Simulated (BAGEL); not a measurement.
# CH6BFSi (SMILES CB(F)[SiH3]) at HF/6-31G(d) (density fitting with qzvpp-jkfit, spherical functions)

Aim: the energy change on altering one bond length of CH6BFSi at HF/6-31G* (density fitting with qzvpp-jkfit, spherical functions), from 2 runs. 

The results are computed with BAGEL 1.2.2.

1 further run of the same task is left out (set aside as unsound or not needed).

### Step 1. The molecule

CH6BFSi has 10 atoms, charge 0, and is taken as a singlet. SMILES: `CB(F)[SiH3]`. The coordinates come from a PBE0-D4/def2-TZVP relaxation.

Bond lengths: C1–B2 1.557 Å, B2–F3 1.332 Å, B2–Si4 2.045 Å, C1–H5 1.096 Å, C1–H6 1.092 Å, C1–H7 1.096 Å, Si4–H8 1.490 Å, Si4–H9 1.489 Å, Si4–H10 1.490 Å. Some angles: C1–B2–F3 118.9°, C1–B2–Si4 124.9°, F3–B2–Si4 116.2°, B2–C1–H5 109.9°, B2–C1–H6 113.7°, B2–C1–H7 109.8°, B2–Si4–H8 110.2°, B2–Si4–H9 111.8°, B2–Si4–H10 110.4°, H5–C1–H6 109.1°.

### Step 2. A single-point energy at HF/6-31G(d) (density fitting with qzvpp-jkfit, spherical functions)

Input file calc.json:

```json
{ "bagel": [

{
  "title": "molecule",
  "basis": "6-31gs.json",
  "df_basis": "qzvpp-jkfit",
  "angstrom": "true",
  "geometry": [
    { "atom": "C", "xyz": [      -0.194700,       1.062600,      -1.173800 ] },
    { "atom": "B", "xyz": [       0.436400,      -0.202200,      -0.521600 ] },
    { "atom": "F", "xyz": [       1.334700,      -0.902100,      -1.212300 ] },
    { "atom": "Si", "xyz": [      -0.009900,      -0.900200,       1.348500 ] },
    { "atom": "H", "xyz": [      -0.019200,       1.937900,      -0.537600 ] },
    { "atom": "H", "xyz": [       0.178600,       1.270800,      -2.178600 ] },
    { "atom": "H", "xyz": [      -1.285200,       0.955600,      -1.212600 ] },
    { "atom": "H", "xyz": [      -0.585400,      -2.272200,       1.261900 ] },
    { "atom": "H", "xyz": [      -0.994000,      -0.026800,       2.045400 ] },
    { "atom": "H", "xyz": [       1.222000,      -0.974700,       2.183600 ] }
  ]
},

{
  "title": "hf"
},

{
  "title": "print",
  "file": "orbitals.molden",
  "orbitals": "true"
}

]}
```

The basis set 6-31G* is read from a file made from the Basis Set Exchange's data (not shown).

Launch:

```
$ BAGEL_NUM_THREADS=1 BAGEL calc.json > calc.out
```

Log:

```text
* using 1 threads per process

  ===============================================================
  ===============================================================

  *** Geometry ***

  { "atom" : "C", "xyz" : [     -0.367930,      2.008023,     -2.218161 ] },
  { "atom" : "B", "xyz" : [      0.824676,     -0.382103,     -0.985681 ] },
  { "atom" : "F", "xyz" : [      2.522217,     -1.704722,     -2.290915 ] },
  { "atom" : "Si", "xyz" : [     -0.018708,     -1.701131,      2.548296 ] },
  { "atom" : "H", "xyz" : [     -0.036283,      3.662100,     -1.015917 ] },
  { "atom" : "H", "xyz" : [      0.337505,      2.401464,     -4.116957 ] },
  { "atom" : "H", "xyz" : [     -2.428676,      1.805822,     -2.291482 ] },
  { "atom" : "H", "xyz" : [     -1.106246,     -4.293836,      2.384645 ] },
  { "atom" : "H", "xyz" : [     -1.878388,     -0.050645,      3.865246 ] },
  { "atom" : "H", "xyz" : [      2.309245,     -1.841916,      4.126406 ] },

  Number of auxiliary basis functions:      463

  Since a DF basis is specified, we compute 2- and 3-index integrals:
    o Being stored without compression. Storage requirement is 0.019 GB

  Number of basis functions:       72
  Number of electrons      :       40

    * METHOD: MOLECULE                             0.34

  *** RHF ***

  === Nuclear Repulsion ===
   144.5030856416

      * DIIS with orbital gradients will be used.

  === RHF iteration (6-31gs.json) ===
      0       -454.27919060          0.01890490           0.07
      1       -454.40120560          0.01049137           0.06
      2       -454.43887344          0.00192983           0.06
      3       -454.44084947          0.00052470           0.06
      4       -454.44098431          0.00008949           0.06
      5       -454.44099095          0.00001558           0.06
      6       -454.44099115          0.00000518           0.06
      7       -454.44099117          0.00000117           0.06
      8       -454.44099117          0.00000026           0.06
      9       -454.44099117          0.00000008           0.06
     10       -454.44099117          0.00000003           0.06
     11       -454.44099117          0.00000001           0.06
    * SCF iteration converged.

    * Permanent dipole moment:
           (    0.271385,    -0.418552,     0.090743) a.u.

    * METHOD: HF                                   0.99

    * METHOD: PRINT                                0.02

  ===============================================================
```

It took 1.5 s on 1 thread of Arm Neoverse N1, shared host; peak memory 0.099 GiB.

### Step 3. The distorted shape at the same level

Input file hf.json:

```json
{ "bagel" : [

{
  "title" : "molecule",
  "basis" : "6-31gs.json",
  "df_basis" : "qzvpp-jkfit",
  "angstrom" : true,
  "geometry" : [
    { "atom" : "C", "xyz" : [   -0.250686,    1.031375,   -1.023104 ] },
    { "atom" : "B", "xyz" : [    0.380414,   -0.233425,   -0.370904 ] },
    { "atom" : "F", "xyz" : [    1.278714,   -0.933325,   -1.061604 ] },
    { "atom" : "Si", "xyz" : [   -0.065886,   -0.931425,    1.499196 ] },
    { "atom" : "H", "xyz" : [   -0.075186,    1.906675,   -0.386904 ] },
    { "atom" : "H", "xyz" : [    0.178600,    1.270800,   -2.178600 ] },
    { "atom" : "H", "xyz" : [   -1.341186,    0.924375,   -1.061904 ] },
    { "atom" : "H", "xyz" : [   -0.641386,   -2.303425,    1.412596 ] },
    { "atom" : "H", "xyz" : [   -1.049986,   -0.058025,    2.196096 ] },
    { "atom" : "H", "xyz" : [    1.166014,   -1.005925,    2.334296 ] }
  ]
},
{
  "title" : "hf"
},
{
  "title" : "print",
  "file" : "orbitals.molden",
  "orbitals" : true
}

]}
```

The basis set 6-31G* is read from a file made from the Basis Set Exchange's data (not shown).

Launch:

```
$ BAGEL_NUM_THREADS=1 BAGEL hf.json > hf.out
```

Log:

```text
* using 1 threads per process

  ===============================================================
  ===============================================================

  *** Geometry ***

  { "atom" : "C", "xyz" : [     -0.473728,      1.949016,     -1.933386 ] },
  { "atom" : "B", "xyz" : [      0.718878,     -0.441109,     -0.700907 ] },
  { "atom" : "F", "xyz" : [      2.416419,     -1.763729,     -2.006141 ] },
  { "atom" : "Si", "xyz" : [     -0.124506,     -1.760138,      2.833070 ] },
  { "atom" : "H", "xyz" : [     -0.142081,      3.603094,     -0.731143 ] },
  { "atom" : "H", "xyz" : [      0.337505,      2.401464,     -4.116957 ] },
  { "atom" : "H", "xyz" : [     -2.534474,      1.746816,     -2.006708 ] },
  { "atom" : "H", "xyz" : [     -1.212044,     -4.352842,      2.669420 ] },
  { "atom" : "H", "xyz" : [     -1.984186,     -0.109651,      4.150020 ] },
  { "atom" : "H", "xyz" : [      2.203447,     -1.900923,      4.411180 ] },

  Number of auxiliary basis functions:      463

  Since a DF basis is specified, we compute 2- and 3-index integrals:
    o Being stored without compression. Storage requirement is 0.019 GB

  Number of basis functions:       72
  Number of electrons      :       40

    * METHOD: MOLECULE                             0.34

  *** RHF ***

  === Nuclear Repulsion ===
   143.9060692587

      * DIIS with orbital gradients will be used.

  === RHF iteration (6-31gs.json) ===
      0       -454.26637448          0.01878784           0.07
      1       -454.38675707          0.01047512           0.06
      2       -454.42444963          0.00193079           0.06
      3       -454.42645896          0.00052193           0.06
      4       -454.42659096          0.00009265           0.06
      5       -454.42659802          0.00001706           0.06
      6       -454.42659827          0.00000570           0.06
      7       -454.42659829          0.00000121           0.06
      8       -454.42659829          0.00000027           0.06
      9       -454.42659829          0.00000010           0.06
     10       -454.42659829          0.00000004           0.06
     11       -454.42659829          0.00000001           0.06
    * SCF iteration converged.

    * Permanent dipole moment:
           (    0.287193,    -0.394137,     0.025446) a.u.

    * METHOD: HF                                   1.01

    * METHOD: PRINT                                0.02

  ===============================================================
```

Run time: 1.6 s. Hardware: 1 thread of Arm Neoverse N1, shared host; peak memory 0.099 GiB.

### Step 4. Summary of results

At HF/6-31G* (density fitting with qzvpp-jkfit, spherical functions):

| quantity | value |
| --- | --- |
| first shape: total energy | -454.44099 Eh |
| first shape: dipole moment | 1.29 D |
| first shape: HOMO energy | -10.97 eV |
| first shape: LUMO energy | 2.79 eV |
| first shape: HOMO–LUMO gap | 13.76 eV |
| distorted shape: total energy | -454.42660 Eh |
| distorted shape: dipole moment | 1.24 D |
| distorted shape: HOMO energy | -10.96 eV |
| distorted shape: LUMO energy | 2.76 eV |
| distorted shape: HOMO–LUMO gap | 13.72 eV |
| energy change with the C1–H6 bond stretched from 1.092 to 1.256 Å | 0.392 eV |

What this shows: With the C1–H6 bond stretched from 1.092 to 1.256 Å the energy rises by 0.39 eV (37.8 kJ/mol). The first shape isn't relaxed at this level, so the change isn't measured from a minimum.
